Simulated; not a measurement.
# Na started in the widest void in zincblende AlAs, 65 atoms, charge +1

How high is the barrier for this jump? The start is relaxed, a band joins it to the far end, and PBEsol and HSE06 are the levels used.

Method: density functional theory, PAW datasets, plane waves.

### Step 1. The system as built

65 atoms (32 Al, 32 As, 1 Na); a = 11.348 Å, b = 11.348 Å, c = 11.348 Å, α = 90.00°, β = 90.00°, γ = 90.00°. All atoms were shaken off their sites by about 0.02 Å along each axis. Defect site 1: (0.375, 0.375, 0.375).

Plan of the steps: (2) PBEsol relaxation at the single k point (¼, ¼, ¼), on 1 × NVIDIA GB200 with 8 threads of Arm Neoverse-V2; (3) HSE06 single point at the single k point (¼, ¼, ¼), on 1 × NVIDIA GB200 with 8 threads of Arm Neoverse-V2; (4) PBEsol band at the single k point (¼, ¼, ¼), on 1 × NVIDIA GB200 with 8 threads of Arm Neoverse-V2; (5) HSE06 single point at the single k point (¼, ¼, ¼), on 1 × NVIDIA GB200 with 8 threads of Arm Neoverse-V2.

### Step 2. Relaxation of the positions (PBEsol)

File in.yaml:

```yaml
crystal:
  lattice:
    - [11.348197, 0.000000, 0.000000]
    - [0.000000, 11.348197, 0.000000]
    - [0.000000, 0.000000, 11.348197]
  atoms:
    - { symbol: Al, position: [0.999762, 0.001389, 0.000856] }
    - { symbol: Al, position: [0.998560, 0.998836, 0.498622] }
    - { symbol: Al, position: [0.998264, 0.501303, 0.999541] }
    - { symbol: Al, position: [0.997342, 0.498316, 0.502040] }
    - { symbol: Al, position: [0.502736, 0.001646, 0.999501] }
    - { symbol: Al, position: [0.498751, 0.000318, 0.500836] }
    - { symbol: Al, position: [0.501803, 0.498471, 0.997810] }
    - { symbol: Al, position: [0.497936, 0.500720, 0.502247] }
    - { symbol: Al, position: [0.247366, 0.247087, 0.998464] }
    - { symbol: Al, position: [0.252455, 0.246668, 0.502532] }
    - { symbol: Al, position: [0.249632, 0.751781, 0.994414] }
    - { symbol: Al, position: [0.249389, 0.749431, 0.503347] }
    - { symbol: Al, position: [0.749428, 0.250825, 0.996964] }
    - { symbol: Al, position: [0.751088, 0.250886, 0.499398] }
    - { symbol: Al, position: [0.750724, 0.748185, 0.001706] }
    - { symbol: Al, position: [0.747480, 0.750014, 0.499956] }
    - { symbol: Al, position: [0.247026, 0.000654, 0.249827] }
    - { symbol: Al, position: [0.250200, 0.999521, 0.751305] }
    - { symbol: Al, position: [0.247782, 0.502140, 0.250862] }
    - { symbol: Al, position: [0.246817, 0.495996, 0.750222] }
    - { symbol: Al, position: [0.747967, 0.000099, 0.249689] }
    - { symbol: Al, position: [0.751491, 0.998884, 0.751313] }
    - { symbol: Al, position: [0.749476, 0.501699, 0.252594] }
    - { symbol: Al, position: [0.751401, 0.504435, 0.749094] }
    - { symbol: Al, position: [0.001296, 0.247650, 0.247472] }
    - { symbol: Al, position: [0.998376, 0.250852, 0.751747] }
    - { symbol: Al, position: [0.998342, 0.751441, 0.252776] }
    - { symbol: Al, position: [0.995320, 0.751967, 0.749939] }
    - { symbol: Al, position: [0.499867, 0.247829, 0.248926] }
    - { symbol: Al, position: [0.498847, 0.250601, 0.747687] }
    - { symbol: Al, position: [0.501384, 0.752362, 0.249754] }
    - { symbol: Al, position: [0.501079, 0.749608, 0.750495] }
    - { symbol: As, position: [0.124549, 0.127838, 0.126456] }
    - { symbol: As, position: [0.127696, 0.123221, 0.627740] }
    - { symbol: As, position: [0.125934, 0.626941, 0.126347] }
    - { symbol: As, position: [0.129021, 0.624553, 0.624020] }
    - { symbol: As, position: [0.625605, 0.124280, 0.124619] }
    - { symbol: As, position: [0.624166, 0.123236, 0.624399] }
    - { symbol: As, position: [0.628425, 0.624948, 0.123263] }
    - { symbol: As, position: [0.624757, 0.624754, 0.622547] }
    - { symbol: As, position: [0.377300, 0.374047, 0.124416] }
    - { symbol: As, position: [0.373219, 0.374988, 0.627104] }
    - { symbol: As, position: [0.375767, 0.874326, 0.125232] }
    - { symbol: As, position: [0.373504, 0.874569, 0.624852] }
    - { symbol: As, position: [0.873080, 0.375158, 0.125518] }
    - { symbol: As, position: [0.874138, 0.375007, 0.623498] }
    - { symbol: As, position: [0.873358, 0.876294, 0.125533] }
    - { symbol: As, position: [0.876247, 0.878122, 0.624946] }
    - { symbol: As, position: [0.377085, 0.124461, 0.375928] }
    - { symbol: As, position: [0.375911, 0.127914, 0.873641] }
    - { symbol: As, position: [0.376436, 0.625483, 0.375583] }
    - { symbol: As, position: [0.376313, 0.626196, 0.876934] }
    - { symbol: As, position: [0.872832, 0.124693, 0.377315] }
    - { symbol: As, position: [0.876718, 0.124780, 0.875904] }
    - { symbol: As, position: [0.873366, 0.625379, 0.378540] }
    - { symbol: As, position: [0.874087, 0.626859, 0.875167] }
    - { symbol: As, position: [0.125103, 0.372849, 0.376253] }
    - { symbol: As, position: [0.125675, 0.378996, 0.876016] }
    - { symbol: As, position: [0.124833, 0.875433, 0.374300] }
    - { symbol: As, position: [0.124897, 0.877831, 0.880003] }
    - { symbol: As, position: [0.623862, 0.375432, 0.372816] }
    - { symbol: As, position: [0.628466, 0.378839, 0.875985] }
    - { symbol: As, position: [0.624635, 0.877104, 0.374910] }
    - { symbol: As, position: [0.624158, 0.875083, 0.874915] }
    - { symbol: Na, position: [0.376044, 0.375881, 0.372909] }
  symmetry: { detect: false }
kpoints:
  mp_grid: { grid: [1, 1, 1], shift: [0.25, 0.25, 0.25] }
hamiltonian:
  xc: pbesol
total_charge: 1
scf:
  occupations: { method: fermi_dirac, width: 0.01 }
relax:
  f_tol: 0.03
  max_steps: 80
  escape_saddle: false
  adjacent_minimum: "off"
output:
  forces: true
  eigenvalues: true
  populations: true
  charged_corrections: { epsilon: 10.1 }
```

Command:

```bash
> dft run in.yaml --threads 8 --pin off --max-ram 118750MiB --runs-dir r --events-out ev --progress --plain --backend cuda --devices 0, --max-vram 170GiB
```

Only the run's report was kept, not its log:

```
                           item            value
                    plane waves            28425
                       k points                1
                          bands              357
                      electrons              584
SCF iterations of the last step                5
               free energy (eV)     -172312.3868
        E at zero smearing (eV)     -172312.3868
              Fermi energy (eV)            7.101
           largest force (eV/Å)  0.011 on atom 8
             monopole term (eV)            0.178
```

Wall time 3.8 s (1 × NVIDIA GB200 with 8 threads of Arm Neoverse-V2, shared host); peak host memory 2 GiB.

Step by step:

```
accepted step  energy change (eV)  largest force component (eV/Å)  SCF cycles
            1               0.000                           1.267           6
            2              -1.001                           0.348           5
            3              -1.058                           0.041           5
            4              -1.059                           0.008           5
```

Largest shifts, less the median shift:

```
atom  shift (Å)      dx      dy      dz
 Al8      0.216   0.147   0.121   0.102
Al10      0.184  -0.143  -0.074   0.088
Al19      0.178  -0.091   0.092  -0.123
Al29      0.178   0.115  -0.089  -0.102
As40      0.174   0.089   0.093   0.117
As35      0.134  -0.088   0.050  -0.089
As34      0.127  -0.108  -0.052   0.041
As37      0.116   0.064  -0.066  -0.071
```

The shell about the placed atom Na65 (Å):

```
atom  before (Å)  after (Å)  own shift (Å)
Al19       2.468      2.658          0.179
Al29       2.463      2.659          0.176
Al10       2.506      2.659          0.184
 Al8       2.465      2.666          0.217
As61       2.812      2.838          0.035
As51       2.833      2.839          0.016
As42       2.885      2.839          0.027
As41       2.820      2.847          0.032
```

At the single k point (¼, ¼, ¼) the filled levels end at 6.135 eV and the empty ones begin at 8.068 eV, a spacing of 1.93 eV.

### Step 3. HSE06 on the final geometry

File in.yaml:

```yaml
crystal:
  lattice:
    - [11.348197, 0.000000, 0.000000]
    - [0.000000, 11.348197, 0.000000]
    - [0.000000, 0.000000, 11.348197]
  atoms:
    - { symbol: Al, position: [0.999900, 0.000367, 0.000204] }
    - { symbol: Al, position: [0.997667, 0.998107, 0.498463] }
    - { symbol: Al, position: [0.997555, 0.498620, 0.998023] }
    - { symbol: Al, position: [0.999817, 0.500796, 0.500730] }
    - { symbol: Al, position: [0.498099, 0.997991, 0.997979] }
    - { symbol: Al, position: [0.500318, 0.000211, 0.500689] }
    - { symbol: Al, position: [0.500283, 0.500768, 0.000149] }
    - { symbol: Al, position: [0.510875, 0.511460, 0.511295] }
    - { symbol: Al, position: [0.249079, 0.249578, 0.999893] }
    - { symbol: Al, position: [0.239790, 0.240212, 0.510283] }
    - { symbol: Al, position: [0.250871, 0.752186, 0.998105] }
    - { symbol: Al, position: [0.249332, 0.750410, 0.500747] }
    - { symbol: Al, position: [0.751758, 0.251437, 0.998093] }
    - { symbol: Al, position: [0.750009, 0.249745, 0.500724] }
    - { symbol: Al, position: [0.749530, 0.750037, 0.000575] }
    - { symbol: Al, position: [0.752267, 0.752713, 0.498783] }
    - { symbol: Al, position: [0.249108, 0.000005, 0.249463] }
    - { symbol: Al, position: [0.250851, 0.998259, 0.752074] }
    - { symbol: Al, position: [0.239750, 0.510388, 0.240077] }
    - { symbol: Al, position: [0.249278, 0.500829, 0.750330] }
    - { symbol: Al, position: [0.751771, 0.998186, 0.251284] }
    - { symbol: Al, position: [0.749598, 0.000690, 0.749912] }
    - { symbol: Al, position: [0.749925, 0.500846, 0.249677] }
    - { symbol: Al, position: [0.752208, 0.498953, 0.752651] }
    - { symbol: Al, position: [0.999677, 0.249653, 0.249490] }
    - { symbol: Al, position: [0.997771, 0.251411, 0.752111] }
    - { symbol: Al, position: [0.997745, 0.752232, 0.251223] }
    - { symbol: Al, position: [0.000180, 0.750108, 0.749930] }
    - { symbol: Al, position: [0.509914, 0.240064, 0.239949] }
    - { symbol: Al, position: [0.500272, 0.249761, 0.750331] }
    - { symbol: Al, position: [0.500363, 0.750433, 0.249627] }
    - { symbol: Al, position: [0.498375, 0.752696, 0.752630] }
    - { symbol: As, position: [0.124765, 0.125230, 0.125158] }
    - { symbol: As, position: [0.118141, 0.118701, 0.631371] }
    - { symbol: As, position: [0.118143, 0.631484, 0.118563] }
    - { symbol: As, position: [0.124986, 0.625372, 0.625256] }
    - { symbol: As, position: [0.631159, 0.118532, 0.118410] }
    - { symbol: As, position: [0.624833, 0.125500, 0.625194] }
    - { symbol: As, position: [0.624845, 0.625290, 0.125339] }
    - { symbol: As, position: [0.632563, 0.633030, 0.632883] }
    - { symbol: As, position: [0.374715, 0.375114, 0.124710] }
    - { symbol: As, position: [0.375087, 0.375596, 0.625757] }
    - { symbol: As, position: [0.374782, 0.875195, 0.125639] }
    - { symbol: As, position: [0.374916, 0.875464, 0.624871] }
    - { symbol: As, position: [0.874747, 0.375259, 0.125698] }
    - { symbol: As, position: [0.874921, 0.375428, 0.624866] }
    - { symbol: As, position: [0.874871, 0.875375, 0.124674] }
    - { symbol: As, position: [0.875089, 0.875603, 0.625995] }
    - { symbol: As, position: [0.374740, 0.124804, 0.375071] }
    - { symbol: As, position: [0.374811, 0.125685, 0.875152] }
    - { symbol: As, position: [0.375095, 0.625901, 0.375415] }
    - { symbol: As, position: [0.374907, 0.624920, 0.875342] }
    - { symbol: As, position: [0.874803, 0.125742, 0.375116] }
    - { symbol: As, position: [0.874857, 0.124890, 0.875228] }
    - { symbol: As, position: [0.874993, 0.624909, 0.375285] }
    - { symbol: As, position: [0.875081, 0.626233, 0.875430] }
    - { symbol: As, position: [0.124443, 0.375226, 0.375129] }
    - { symbol: As, position: [0.125220, 0.375339, 0.875146] }
    - { symbol: As, position: [0.125263, 0.875197, 0.375183] }
    - { symbol: As, position: [0.124380, 0.875347, 0.875233] }
    - { symbol: As, position: [0.625426, 0.375485, 0.375439] }
    - { symbol: As, position: [0.624458, 0.375382, 0.875300] }
    - { symbol: As, position: [0.624491, 0.875413, 0.375276] }
    - { symbol: As, position: [0.625726, 0.875555, 0.875363] }
    - { symbol: Na, position: [0.375380, 0.375757, 0.375562] }
  symmetry: { detect: false }
kpoints:
  mp_grid: { grid: [1, 1, 1], shift: [0.25, 0.25, 0.25] }
hamiltonian:
  xc: hse06
total_charge: 1
scf:
  occupations: { method: fermi_dirac, width: 0.01 }
output:
  forces: true
  eigenvalues: true
  populations: true
  charged_corrections: { epsilon: 10.1 }
  eigenstates: { kpoints: [[0.25, 0.25, 0.25]], e_range: [-6.0, 6.0], localisation: true }
```

Command:

```bash
> dft run in.yaml --threads 8 --pin off --max-ram 118750MiB --runs-dir r --events-out ev --progress --plain --backend cuda --devices 0, --max-vram 170GiB
```

From the report of the run (the log itself wasn't saved):

```
                   item             value
            plane waves             28425
               k points                 1
                  bands               357
              electrons               584
         SCF iterations                21
   outer exchange loops                 2
       free energy (eV)      -174175.4676
E at zero smearing (eV)      -174175.4676
      Fermi energy (eV)             7.123
   largest force (eV/Å)  0.079 on atom 40
     monopole term (eV)             0.178
```

It took 23 s on 1 × NVIDIA GB200 with 8 threads of Arm Neoverse-V2, shared host; peak host memory 4.4 GiB.

Spacing of the frontier levels at the single k point (¼, ¼, ¼): 2.73 eV (5.759 to 8.487 eV).

Frontier states and how far they spread:

```
level (eV)  spin  filling  atoms sharing it  main element  its share  largest atom
     -0.36  both     2.00              48.0            As       0.71             –
     -0.36  both     2.00              48.1            As       0.71             –
     -0.35  both     2.00              47.0            As       0.71             –
      0.00  both     2.00              52.5            As       0.73             –
      0.00  both     2.00              52.5            As       0.73             –
      2.73  both     0.00              58.3            Al       0.63             –
      2.73  both     0.00              58.3            Al       0.63             –
      2.76  both     0.00              59.1            Al       0.61             –
```

Forces by HSE06 reach 0.08 eV/Å at most on these atoms (on As40).

### Step 4. Elastic band between the two sites

Edit in.yaml of step 3 so:

```diff
@@ -75,3 +75,3 @@
 hamiltonian:
-  xc: hse06
+  xc: pbesol
 total_charge: 1
@@ -79,7 +79,72 @@
   occupations: { method: fermi_dirac, width: 0.01 }
-output:
-  forces: true
-  eigenvalues: true
-  populations: true
-  charged_corrections: { epsilon: 10.1 }
-  eigenstates: { kpoints: [[0.25, 0.25, 0.25]], e_range: [-6.0, 6.0], localisation: true }
+neb:
+  images: 5
+  f_tol: 0.06
+  max_iterations: 90
+  relax_end_points: true
+  final_atoms:
+    - { symbol: Al, position: [0.999900, 0.000367, 0.000204] }
+    - { symbol: Al, position: [0.997667, 0.998107, 0.498463] }
+    - { symbol: Al, position: [0.997555, 0.498620, 0.998023] }
+    - { symbol: Al, position: [0.999817, 0.500796, 0.500730] }
+    - { symbol: Al, position: [0.498099, 0.997991, 0.997979] }
+    - { symbol: Al, position: [0.500318, 0.000211, 0.500689] }
+    - { symbol: Al, position: [0.500283, 0.500768, 0.000149] }
+    - { symbol: Al, position: [0.510875, 0.511460, 0.511295] }
+    - { symbol: Al, position: [0.249079, 0.249578, 0.999893] }
+    - { symbol: Al, position: [0.239790, 0.240212, 0.510283] }
+    - { symbol: Al, position: [0.250871, 0.752186, 0.998105] }
+    - { symbol: Al, position: [0.249332, 0.750410, 0.500747] }
+    - { symbol: Al, position: [0.751758, 0.251437, 0.998093] }
+    - { symbol: Al, position: [0.750009, 0.249745, 0.500724] }
+    - { symbol: Al, position: [0.749530, 0.750037, 0.000575] }
+    - { symbol: Al, position: [0.752267, 0.752713, 0.498783] }
+    - { symbol: Al, position: [0.249108, 0.000005, 0.249463] }
+    - { symbol: Al, position: [0.250851, 0.998259, 0.752074] }
+    - { symbol: Al, position: [0.239750, 0.510388, 0.240077] }
+    - { symbol: Al, position: [0.249278, 0.500829, 0.750330] }
+    - { symbol: Al, position: [0.751771, 0.998186, 0.251284] }
+    - { symbol: Al, position: [0.749598, 0.000690, 0.749912] }
+    - { symbol: Al, position: [0.749925, 0.500846, 0.249677] }
+    - { symbol: Al, position: [0.752208, 0.498953, 0.752651] }
+    - { symbol: Al, position: [0.999677, 0.249653, 0.249490] }
+    - { symbol: Al, position: [0.997771, 0.251411, 0.752111] }
+    - { symbol: Al, position: [0.997745, 0.752232, 0.251223] }
+    - { symbol: Al, position: [0.000180, 0.750108, 0.749930] }
+    - { symbol: Al, position: [0.509914, 0.240064, 0.239949] }
+    - { symbol: Al, position: [0.500272, 0.249761, 0.750331] }
+    - { symbol: Al, position: [0.500363, 0.750433, 0.249627] }
+    - { symbol: Al, position: [0.498375, 0.752696, 0.752630] }
+    - { symbol: As, position: [0.124765, 0.125230, 0.125158] }
+    - { symbol: As, position: [0.118141, 0.118701, 0.631371] }
+    - { symbol: As, position: [0.118143, 0.631484, 0.118563] }
+    - { symbol: As, position: [0.124986, 0.625372, 0.625256] }
+    - { symbol: As, position: [0.631159, 0.118532, 0.118410] }
+    - { symbol: As, position: [0.624833, 0.125500, 0.625194] }
+    - { symbol: As, position: [0.624845, 0.625290, 0.125339] }
+    - { symbol: As, position: [0.632563, 0.633030, 0.632883] }
+    - { symbol: As, position: [0.374715, 0.375114, 0.124710] }
+    - { symbol: As, position: [0.375087, 0.375596, 0.625757] }
+    - { symbol: As, position: [0.374782, 0.875195, 0.125639] }
+    - { symbol: As, position: [0.374916, 0.875464, 0.624871] }
+    - { symbol: As, position: [0.874747, 0.375259, 0.125698] }
+    - { symbol: As, position: [0.874921, 0.375428, 0.624866] }
+    - { symbol: As, position: [0.874871, 0.875375, 0.124674] }
+    - { symbol: As, position: [0.875089, 0.875603, 0.625995] }
+    - { symbol: As, position: [0.374740, 0.124804, 0.375071] }
+    - { symbol: As, position: [0.374811, 0.125685, 0.875152] }
+    - { symbol: As, position: [0.375095, 0.625901, 0.375415] }
+    - { symbol: As, position: [0.374907, 0.624920, 0.875342] }
+    - { symbol: As, position: [0.874803, 0.125742, 0.375116] }
+    - { symbol: As, position: [0.874857, 0.124890, 0.875228] }
+    - { symbol: As, position: [0.874993, 0.624909, 0.375285] }
+    - { symbol: As, position: [0.875081, 0.626233, 0.875430] }
+    - { symbol: As, position: [0.124443, 0.375226, 0.375129] }
+    - { symbol: As, position: [0.125220, 0.375339, 0.875146] }
+    - { symbol: As, position: [0.125263, 0.875197, 0.375183] }
+    - { symbol: As, position: [0.124380, 0.875347, 0.875233] }
+    - { symbol: As, position: [0.625426, 0.375485, 0.375439] }
+    - { symbol: As, position: [0.624458, 0.375382, 0.875300] }
+    - { symbol: As, position: [0.624491, 0.875413, 0.375276] }
+    - { symbol: As, position: [0.625726, 0.875555, 0.875363] }
+    - { symbol: Na, position: [0.250380, 0.500757, 0.500562] }
```

Command:

```bash
> dft run in.yaml --threads 8 --pin off --max-ram 118750MiB --runs-dir r --events-out ev --progress --plain --backend cuda --devices 0, --max-vram 170GiB
```

The log of this run was not kept. Its report gave:

```
                           item             value
                    plane waves             28425
                       k points                 1
                          bands               357
                      electrons               584
SCF iterations of the last step                 5
               free energy (eV)      -172311.4213
        E at zero smearing (eV)      -172311.4213
              Fermi energy (eV)             7.094
           largest force (eV/Å)  0.013 on atom 42
```

It took 21 s on 1 × NVIDIA GB200 with 8 threads of Arm Neoverse-V2, shared host; peak host memory 2.9 GiB.

Images of the final band:

```
image  path (Å)  energy (eV)  Na65: x      y  z (Å)
    0      0.00        0.000    4.260  4.264  4.262
    1      0.48        0.191    4.063  4.459  4.457
    2      0.96        0.694    3.801  4.719  4.717
    3      1.45        0.965    3.527  4.989  4.988
    4      1.92        0.709    3.262  5.251  5.250
    5      2.38        0.240    3.010  5.502  5.500
    6      2.85        0.075    2.832  5.675  5.674
```

At the highest image the nearest atoms to Na65 are As51 at 2.51 Å, As42 at 2.51 Å, As57 at 2.52 Å, Al10 at 2.61 Å, Al19 at 2.61 Å.

The barrier read from these images is 0.97 eV, at the single k point (¼, ¼, ¼) in a cell of 65 atoms.

[end of part 1 of 2]
